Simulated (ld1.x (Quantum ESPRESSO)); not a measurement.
**Eu: generating and testing a PAW potential**

Do these settings give a usable potential? It is generated, then checked for transferability, scattering, ghosts and hardness.

Method: ld1.x (Quantum ESPRESSO) 7.5, PBEsol, scalar-relativistic.

### 1 The design

The settings as typed:

```json
{"element": "europium (Eu, Z = 63)", "type": "PAW", "frozen core": "[Kr] 4d10", "valence charge": "17", "reference configuration": "4f7 5s2 5p6 5d0 6s2 6p0", "partial waves": "5s (bound): rcut 2.40, rcutus 2.60 bohr; 6s (bound): rcut 2.40, rcutus 2.60 bohr; 5p (bound): rcut 2.15, rcutus 2.50 bohr; 6p (bound, empty): rcut 2.15, rcutus 2.50 bohr; 5d (bound, empty): rcut 0.55, rcutus 0.60 bohr; 5d channel at 5.05 Ry: rcut 0.55, rcutus 0.60 bohr; 4f (bound): rcut 0.75, rcutus 0.90 bohr; 4f channel at 2.3 Ry: rcut 0.75, rcutus 0.90 bohr", "local potential": "all-electron potential smoothed inside 1.55 bohr (lloc = -1)", "core correction": "a·sin(br)/r model core inside 0.35 bohr", "augmentation charge": "BESSEL, radius 0.55 bohr"}
```

The nodes and maxima of the atom's own shells, from an earlier all-electron run, set the scale for the radii.

All-electron outer shells of the reference configuration (PBEsol, scalar-relativistic, ld1.x):

| shell | level (eV) | outermost node (bohr) | outermost maximum (bohr) |
| --- | --- | --- | --- |
| 4p | -258.03 | 0.30 | 0.55 |
| 4d | -134.71 | 0.27 | 0.57 |
| 5s | -44.70 | 0.67 | 1.23 |
| 5p | -23.79 | 0.72 | 1.41 |
| 6s | -3.64 | 1.67 | 3.60 |
| 4f | -2.76 | – | 0.60 |
| 5d | -1.57 | 0.82 | 2.16 |
| 6p | -1.18 | 2.02 | 4.86 |

### 2 The generation run

Contents of Eu.in:

```
 &input
   title='Eu', zed=63., rel=1, dft='PBESOL', iswitch=3,
   config='[Xe] 4f7 5d0 6s2 6p0',
   nld=4, rlderiv=2.85, eminld=-5.0, emaxld=5.0, deld=0.02
 /
 &inputp
   pseudotype=3, lpaw=.true., tm=.true., lloc=-1, rcloc=1.55,
   nlcc=.true., rcore=0.35,
   which_augfun='BESSEL', rmatch_augfun=0.55,
   file_pseudopw='Eu.UPF', file_wfcaegen='ae.wfc', file_wfcncgen='nc.wfc', file_beta='beta', file_chi='chi', file_wfcusgen='us.wfc'
 /
8
5S  1  0   2.00   0.00  2.40  2.60  0.0
6S  2  0   2.00   0.00  2.40  2.60  0.0
5P  2  1   6.00   0.00  2.15  2.50  0.0
6P  3  1   0.00   0.00  2.15  2.50  0.0
5D  3  2   0.00   0.00  0.55  0.60  0.0
5D  3  2   0.00   5.05  0.55  0.60  0.0
4F  4  3   7.00   0.00  0.75  0.90  0.0
4F  4  3   0.00   2.30  0.75  0.90  0.0
 &test
   configts(1)='4f7 5s2 5p6 5d0 6s2 6p0'
 /
```

Run with:

```sh
$ ld1.x < Eu.in > Eu.out
```

The output, Eu.out (without the banner and most projector matrices):

```text
     Program LD1 v.7.5
     --------------------------- All-electron run ----------------------------

     Eu
     scalar relativistic calculation

     atomic number is 63.00
     dft =PBESOL   lsd =0 sic =0 latt =0  beta=0.20 tr2=1.0E-14
     Exchange-correlation= PBESOL
                           (   1   4  10   8   0   0   0)
     mesh =1261 r(mesh) = 100.16965 a.u. xmin = -7.00 dx = 0.01250
     1 Ry =  13.60569312 eV, c = 137.03599908

     n l     nl                  e(Ry)          e(Ha)          e(eV)
     1 0     1S 1( 2.00)     -3553.7309     -1776.8654    -48350.9715
     2 0     2S 1( 2.00)      -583.5895      -291.7948     -7940.1398
     2 1     2P 1( 6.00)      -520.0039      -260.0019     -7075.0130
     3 0     3S 1( 2.00)      -128.4046       -64.2023     -1747.0340
     3 1     3P 1( 6.00)      -108.6199       -54.3100     -1477.8492
     4 0     4S 1( 2.00)       -25.4729       -12.7365      -346.5767
     4 1     4P 1( 6.00)       -18.9645        -9.4823      -258.0254
     3 2     3D 1(10.00)       -82.1628       -41.0814     -1117.8816
     5 0     5S 1( 2.00)        -3.2852        -1.6426       -44.6975
     5 1     5P 1( 6.00)        -1.7487        -0.8743       -23.7917
     4 2     4D 1(10.00)        -9.9012        -4.9506      -134.7128
     4 3     4F 1( 7.00)        -0.2026        -0.1013        -2.7562
     5 2     5D 1( 0.00)        -0.1157        -0.0579        -1.5748
     6 0     6S 1( 2.00)        -0.2676        -0.1338        -3.6408
     6 1     6P 1( 0.00)        -0.0867        -0.0433        -1.1793

     final scf error:  7.2E-15 reached in  32 iterations

     Etot =  -21680.610364 Ry,  -10840.305182 Ha, -294979.731335 eV

     Ekin =   23227.303023 Ry,   11613.651512 Ha,  316023.557008 eV
     Encl =  -52855.098254 Ry,  -26427.549127 Ha, -719130.246825 eV
     Eh   =    8423.628362 Ry,    4211.814181 Ha,  114609.302478 eV
     Exc  =    -476.443496 Ry,    -238.221748 Ha,   -6482.343996 eV

     normalization and overlap integrals

     s(1S/1S) =  1.000000  <r> =   0.0223  <r2> =    0.0007  r(max) =   0.0142
     s(2S/2S) =  1.000000  <r> =   0.0951  <r2> =    0.0107  r(max) =   0.0806
     s(2P/2P) =  1.000000  <r> =   0.0839  <r2> =    0.0086  r(max) =   0.0652
     s(3S/3S) =  1.000000  <r> =   0.2497  <r2> =    0.0712  r(max) =   0.2304
     s(3P/3P) =  1.000000  <r> =   0.2481  <r2> =    0.0713  r(max) =   0.2247
     s(4S/4S) =  1.000000  <r> =   0.5662  <r2> =    0.3618  r(max) =   0.5256
     s(4P/4P) =  1.000000  <r> =   0.5996  <r2> =    0.4089  r(max) =   0.5526
     s(3D/3D) =  1.000000  <r> =   0.2260  <r2> =    0.0600  r(max) =   0.1839
     s(5S/5S) =  1.000000  <r> =   1.3804  <r2> =    2.1459  r(max) =   1.2298
     s(5P/5P) =  1.000000  <r> =   1.6302  <r2> =    3.0283  r(max) =   1.4111
     s(4D/4D) =  1.000000  <r> =   0.6543  <r2> =    0.4971  r(max) =   0.5737
     s(4F/4F) =  1.000001  <r> =   0.9775  <r2> =    1.3478  r(max) =   0.5956
     s(5D/5D) =  1.000000  <r> =   3.3501  <r2> =   14.2201  r(max) =   2.1584
     s(6S/6S) =  1.000000  <r> =   4.2464  <r2> =   20.4952  r(max) =   3.6034
     s(6P/6P) =  1.000000  <r> =   5.9634  <r2> =   41.0214  r(max) =   4.8640

     ------------------------ End of All-electron run ------------------------

     --------------------- Generating PAW atomic setup --------------------

      Generating local potential from pseudized AE potential:
      Matching radius rcloc =   1.5500

      Local pseudo, rcloc= 1.540 Estimated cut-off energy=    10.50 Ry

      Computing core charge for nlcc:

       r > 0.35 : true rho core
       r < 0.35 : rho core = a sin(br)/r    a= 144.47  b=   6.67

      Integrated core pseudo-charge :  26.06
      Wfc-us  5S rcutus= 2.604  Estimated cut-off energy=     8.46 Ry
      Wfc-us  6S rcutus= 2.604  Estimated cut-off energy=    17.24 Ry
      Wfc-us  5P rcutus= 2.477  Estimated cut-off energy=    13.81 Ry
      Wfc-us  6P rcutus= 2.477  Estimated cut-off energy=    25.16 Ry
      Wfc-us  5D rcutus= 0.596  Estimated cut-off energy=   334.72 Ry
      Wfc-us  5D rcutus= 0.596  Estimated cut-off energy=   348.72 Ry
      Wfc-us  4F rcutus= 0.911  Estimated cut-off energy=   187.43 Ry
      Wfc-us  4F rcutus= 0.911  Estimated cut-off energy=   201.39 Ry

     Required augmentation: BESSEL   radius:    0.550000
     Suggested rho cutoff for augmentation: 506.29 Ry

     Estimated PAW energy = -634.456215 Ryd

     The PAW screened D coefficients
     5.22208     5.51030     0.00000     0.00000     0.00000     0.00000
     0.00000     0.00000
     5.51030     4.30337     0.00000     0.00000     0.00000     0.00000
     0.00000     0.00000
     0.00000     0.00000     1.41683     0.94484     0.00000     0.00000
     0.00000     0.00000
     0.00000     0.00000     0.94484     0.40384     0.00000     0.00000
     0.00000     0.00000
     0.00000     0.00000     0.00000     0.00000    -0.59242    -2.59190
     0.00000     0.00000
     0.00000     0.00000     0.00000     0.00000    -2.59190   -11.60382
     0.00000     0.00000
     0.00000     0.00000     0.00000     0.00000     0.00000     0.00000
    -8.32479    -5.30097
     0.00000     0.00000     0.00000     0.00000     0.00000     0.00000
    -5.30097    -3.38715

     The PAW descreened D coefficients (US)
     3.43269    -4.52023     0.00000     0.00000     0.00000     0.00000
     0.00000     0.00000
    -4.52023    -4.53415     0.00000     0.00000     0.00000     0.00000
     0.00000     0.00000
     0.00000     0.00000     2.63260    -1.54143     0.00000     0.00000
     0.00000     0.00000
     0.00000     0.00000    -1.54143    -1.17156     0.00000     0.00000
     0.00000     0.00000
     0.00000     0.00000     0.00000     0.00000    -0.59077    -2.59568
     0.00000     0.00000
     0.00000     0.00000     0.00000     0.00000    -2.59568   -11.65326
     0.00000     0.00000
     0.00000     0.00000     0.00000     0.00000     0.00000     0.00000
    -3.88879    -1.99508
     0.00000     0.00000     0.00000     0.00000     0.00000     0.00000
    -1.99508    -0.89612

     ------------------- End of pseudopotential generation -------------------

     [... the all-electron block is printed once more ...]


     Computing logarithmic derivative in   2.85947

       Warning: n=3, l=2 expected 0 nodes, found 1
       Setting wfc to zero for this iteration
       (This warning will only be printed once per wavefunction)

       Zero norm: self consistency problem; state:  4 (l=  2, j=0.0)
     Computing logarithmic derivative in   2.85947
     Computing the partial wave expansion
     R is outside the sphere for l=    0 j= 0.00
     R is outside the sphere for l=    0 j= 0.00
     R is outside the sphere for l=    1 j= 0.00
     R is outside the sphere for l=    1 j= 0.00
     R is outside the sphere for l=    2 j= 0.00
     R is outside the sphere for l=    2 j= 0.00
     R is outside the sphere for l=    3 j= 0.00
     R is outside the sphere for l=    3 j= 0.00

     ---------------------- Testing the pseudopotential ----------------------

     Eu
     scalar relativistic calculation

     atomic number is 63.00   valence charge is 17.00
     dft = SLA  PW   PSX  PSC   lsd =0 sic =0 latt =0  beta=0.20 tr2=1.0E-14
     mesh =1261 r(mesh) = 100.16965 xmin = -7.00 dx = 0.01250

     n l     nl             e AE (Ry)        e PS (Ry)    De AE-PS (Ry)
     4 3     4F   1( 7.00)       -0.20258       -0.20265        0.00007
     1 0     5S   1( 2.00)       -3.28520       -3.28526        0.00006
     2 1     5P   1( 6.00)       -1.74866       -1.74871        0.00005
     3 2     5D   1( 0.00)       -0.11575       -0.11575        0.00000
     2 0     6S   1( 2.00)       -0.26760       -0.26762        0.00002
     3 1     6P   1( 0.00)       -0.08668       -0.08669        0.00002

     eps = 4.1E-15  iter = 17

     Etot =  -21680.610364 Ry,  -10840.305182 Ha, -294979.731335 eV
     Etotps =  -634.456204 Ry,    -317.228102 Ha,   -8632.216406 eV

     Ekin =     370.223082 Ry,     185.111541 Ha,    5037.141641 eV
     Encl =    -705.562286 Ry,    -352.781143 Ha,   -9599.663947 eV
     Ehrt =     177.326392 Ry,      88.663196 Ha,    2412.648477 eV
     Ecxc =    -476.443392 Ry,    -238.221696 Ha,   -6482.342576 eV
     (Ecc =     -96.565280 Ry,     -48.282640 Ha,   -1313.837563 eV)

     ---------------------- End of pseudopotential test ----------------------
```

Wall time 1.7 s (1 thread, shared host). This counts the later configuration tests of the new file too.

All-electron and pseudo partial waves u(r) = r·R(r), from the program's wave files:

| r (bohr) | 4f AE | 4f PS |
| --- | --- | --- |
| 0.130 | 0.1332 | 0.0084 |
| 0.260 | 0.5410 | 0.1086 |
| 0.390 | 0.8676 | 0.3860 |
| 0.520 | 1.0092 | 0.7394 |
| 0.650 | 1.0174 | 0.9542 |
| 0.780 | 0.9578 | 0.9579 |
| 0.910 | 0.8718 | 0.8718 |
| 1.040 | 0.7804 | 0.7804 |
| 1.170 | 0.6931 | 0.6931 |
| 1.300 | 0.6133 | 0.6133 |
| 1.430 | 0.5420 | 0.5420 |
| 1.560 | 0.4791 | 0.4791 |
| 1.690 | 0.4240 | 0.4240 |
| 1.820 | 0.3759 | 0.3759 |
| 1.950 | 0.3338 | 0.3338 |
| 2.080 | 0.2971 | 0.2971 |
| 2.210 | 0.2651 | 0.2651 |
| 2.340 | 0.2371 | 0.2371 |
| 2.470 | 0.2126 | 0.2126 |
| 2.600 | 0.1912 | 0.1912 |
| 2.730 | 0.1724 | 0.1724 |
| 2.860 | 0.1558 | 0.1558 |
| 2.990 | 0.1413 | 0.1413 |
| 3.120 | 0.1284 | 0.1284 |
| 3.250 | 0.1170 | 0.1170 |
| 3.380 | 0.1069 | 0.1069 |

### 3 Configuration tests

Contents of Eu.test.in:

```
 &input
   title='Eu', zed=63., rel=1, dft='PBESOL', iswitch=2,
   config='[Xe] 4f7 5d0 6s2 6p0'
 /
 &test
   file_pseudo='Eu.UPF', nconf=8,
   configts(1)='4f7 5s2 5p6 5d0 6s2 6p0',
   configts(2)='4f7 5s2 5p6 5d0 6s1 6p0',
   configts(3)='4f7 5s2 5p6 5d0 6s0 6p0',
   configts(4)='4f6 5s2 5p6 5d0 6s0 6p0',
   configts(5)='4f7 5s2 5p6 5d0 6s1 6p1',
   configts(6)='4f6 5s2 5p6 5d1 6s1 6p0',
   configts(7)='4f7 5s2 5p6 5d0 6s0 6p1',
   configts(8)='4f7 5s1 5p6 5d0 6s2 6p0'
 /
```

Run with:

```sh
$ ld1.x < Eu.test.in > Eu.test.out
```

Eu.test.out, the pseudopotential blocks, each with the warnings that came before it:

```text
     Warning: n=3, l=2 expected 0 nodes, found 1
     ---------------------- Testing the pseudopotential ----------------------

     Eu
     scalar relativistic calculation

     atomic number is 63.00   valence charge is 17.00
     dft =SLA  PW   PSX  PSC   lsd =0 sic =0 latt =0  beta=0.20 tr2=1.0E-14
     mesh =1261 r(mesh) = 100.16965 xmin = -7.00 dx = 0.01250

     n l     nl             e AE (Ry)        e PS (Ry)    De AE-PS (Ry)
     4 3     4F   1( 7.00)       -0.20258       -0.20265        0.00007
     1 0     5S   1( 2.00)       -3.28520       -3.28526        0.00006
     2 1     5P   1( 6.00)       -1.74866       -1.74871        0.00005
     3 2     5D   1( 0.00)       -0.11575       -0.11575        0.00000
     2 0     6S   1( 2.00)       -0.26760       -0.26762        0.00002
     3 1     6P   1( 0.00)       -0.08668       -0.08669        0.00002

     eps = 5.4E-15  iter = 17

     Etot =  -21680.610364 Ry,  -10840.305182 Ha, -294979.731335 eV
     Etotps =  -634.456204 Ry,    -317.228102 Ha,   -8632.216405 eV

     Ekin =     370.223082 Ry,     185.111541 Ha,    5037.141641 eV
     Encl =    -705.562286 Ry,    -352.781143 Ha,   -9599.663946 eV
     Ehrt =     177.326392 Ry,      88.663196 Ha,    2412.648477 eV
     Ecxc =    -476.443392 Ry,    -238.221696 Ha,   -6482.342576 eV
     (Ecc =     -96.565280 Ry,     -48.282640 Ha,   -1313.837563 eV)

     ---------------------- End of pseudopotential test ----------------------
```

7 tests gave no usable energy difference (4f7 5s2 5p6 5d0 6s1 6p0; 4f7 5s2 5p6 5d0 6s0 6p0; 4f6 5s2 5p6 5d0 6s0 6p0; 4f7 5s2 5p6 5d0 6s1 6p1; others); the test run stopped with "negative rho".

### 4 Logarithmic derivatives

Taken from the files of the generation run. The phase is arctan(r·u′/u) with u = r·R, unwrapped, with energies in Ry. A pole is an energy at which the radial function vanishes at the test radius. The pseudo phase is shifted by a multiple of π to meet the all-electron one at the reference energy. Levels narrower than the energy grid can be missing from the poles. Left out: s, p, where the overlap operator is not positive , so their phases aren't trusted. The last column is the largest difference on the grid between −1 and +1 Ry.

| channel | radius (bohr) | reference (Ry) | poles AE | poles PS | window around the reference with phases within 0.05 rad (Ry) | largest difference near zero (rad) |
| --- | --- | --- | --- | --- | --- | --- |
| d | 2.86 | -0.12 | 0.84 | 0.84 | the whole range | 0.000 |
| f | 2.86 | -0.20 | -0.15, 3.74 | -0.15, 3.74 | the whole range | 0.000 |

Phases (rad) along the scan:

| E (Ry) | f AE | f PS | d AE | d PS |
| --- | --- | --- | --- | --- |
| -5.00 | 1.424 | 1.424 | 1.411 | 1.411 |
| -4.48 | 1.417 | 1.417 | 1.401 | 1.401 |
| -3.96 | 1.409 | 1.409 | 1.389 | 1.389 |
| -3.44 | 1.399 | 1.399 | 1.375 | 1.375 |
| -2.92 | 1.387 | 1.387 | 1.356 | 1.356 |
| -2.40 | 1.372 | 1.372 | 1.330 | 1.330 |
| -1.88 | 1.352 | 1.352 | 1.291 | 1.291 |
| -1.36 | 1.325 | 1.325 | 1.224 | 1.224 |
| -0.84 | 1.279 | 1.279 | 1.069 | 1.069 |
| -0.32 | 1.026 | 1.026 | 0.369 | 0.369 |
| 0.20 | -1.877 | -1.877 | -1.214 | -1.214 |
| 0.72 | -2.035 | -2.035 | -1.535 | -1.535 |
| 1.24 | -2.379 | -2.379 | -1.659 | -1.659 |
| 1.76 | -3.471 | -3.470 | -1.755 | -1.755 |
| 2.28 | -4.292 | -4.292 | -1.876 | -1.876 |
| 2.80 | -4.540 | -4.540 | -2.123 | -2.123 |
| 3.32 | -4.653 | -4.653 | -2.954 | -2.953 |
| 3.84 | -4.725 | -4.725 | -4.079 | -4.079 |
| 4.36 | -4.786 | -4.786 | -4.414 | -4.414 |
| 4.88 | -4.852 | -4.852 | -4.543 | -4.542 |

### 5 Plane-wave convergence, by spherical Bessel functions

This step uses the generator's waves and projectors in a separate script. Basis: spherical Bessel functions vanishing at 20 bohr, q² up to the cutoff; potential fixed at the reference.

No cutoffs are read. The overlap operator is not positive in s, p (lowest eigenvalue -0.130), so the test is not defined there. Ghost test: ghost state, bound below the all-electron valence or empty levels of the same l: d at -130.7 eV (s, p not tested).

### 6 Outcome

| quantity | value |
| --- | --- |
| cutoffs | not determined |
| bound ghosts | d at -130.75 eV |
| configuration tests | no usable energy difference |
| largest phase difference near zero energy, channels read | 0.000 rad |
| lowest eigenvalue of the overlap (Bessel basis) | -0.130 (p) |

**Reading.** Close by lies the frozen 4d level (-134.7 eV). The overlap operator is not positive definite in s, p, so a plane-wave run would break down once the basis is large enough. The test run broke off, so later configurations gave nothing; no test gave an energy difference. No cutoffs are read. Near zero energy the phases of the channels with partial waves that could be evaluated agree within 0.001 rad.
